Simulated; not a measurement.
# PbClF: the cost of one run

Method: DFT PBE, scalar-relativistic, plane waves, PAW.

1 further run of the same task is left out (it didn't finish).

### Step 1. Starting point

Symmetry: P4_2/mmc, No. 131, tetragonal system. The conventional cell has a = 4.355 Å, b = 4.355 Å, c = 6.159 Å, α = 90.00°, β = 90.00°, γ = 90.00°. Around Pb (site symmetry mmm) lie 4 Cl at 2.67 Å and 4 F at 2.67 Å. Cl (site symmetry -4m2) has 4 Pb at 2.67 Å as nearest neighbours. Around F (site symmetry -4m2) lie 4 Pb at 2.67 Å.

As a file:

```cif
data_structure
_symmetry_space_group_name_H-M 'P 1'
_symmetry_Int_Tables_number 1
_cell_length_a 4.3549
_cell_length_b 4.3549
_cell_length_c 6.1588
_cell_angle_alpha 90.000
_cell_angle_beta 90.000
_cell_angle_gamma 90.000
_cell_volume 116.80
loop_
_atom_site_label
_atom_site_type_symbol
_atom_site_fract_x
_atom_site_fract_y
_atom_site_fract_z
_atom_site_occupancy
Pb1 Pb 0.00000 0.50000 0.00000 1
Pb2 Pb 0.50000 0.00000 0.50000 1
Cl1 Cl 0.00000 0.00000 0.75000 1
Cl2 Cl 0.00000 0.00000 0.25000 1
F1 F 0.50000 0.50000 0.25000 1
F2 F 0.50000 0.50000 0.75000 1
```

Recipe of the guess: ordered mixture on the anion sites of fluorite (P4_2/mmc, No. 131). The dimensions are guesses.

### Step 2. A first look at the guess

input.yaml

```yaml
crystal:
  lattice:
    - [4.35489455, 0.0, 0.0]
    - [0.0, 4.35489455, 0.0]
    - [0.0, 0.0, 6.15875093]
  atoms:
    - { symbol: Pb, position: [0.0, 0.5, 0.0] }
    - { symbol: Pb, position: [0.5, 0.0, 0.5] }
    - { symbol: Cl, position: [0.0, 0.0, 0.75] }
    - { symbol: Cl, position: [0.0, 0.0, 0.25] }
    - { symbol: F, position: [0.5, 0.5, 0.25] }
    - { symbol: F, position: [0.5, 0.5, 0.75] }
basis:
  ecutwfc: 420
kpoints:
  mp_grid: { grid: [4, 4, 4] }
hamiltonian:
  xc: pbe
scf:
  occupations: { method: gaussian, width: 0.1 }
  lower_state_search: "off"
output:
  forces: true
  stress: true
  eigenvalues: true
```

Run with:

```console
> dft run input.yaml --threads 1 --pin off --max-ram 2048MiB --backend cpu --events-out ev --progress --plain --runs-dir out
```

**Question.** How long does this run take on 1 thread of AMD EPYC, shared host, and how much memory does it need?

About 11 s, with a peak of 0.44 GiB.
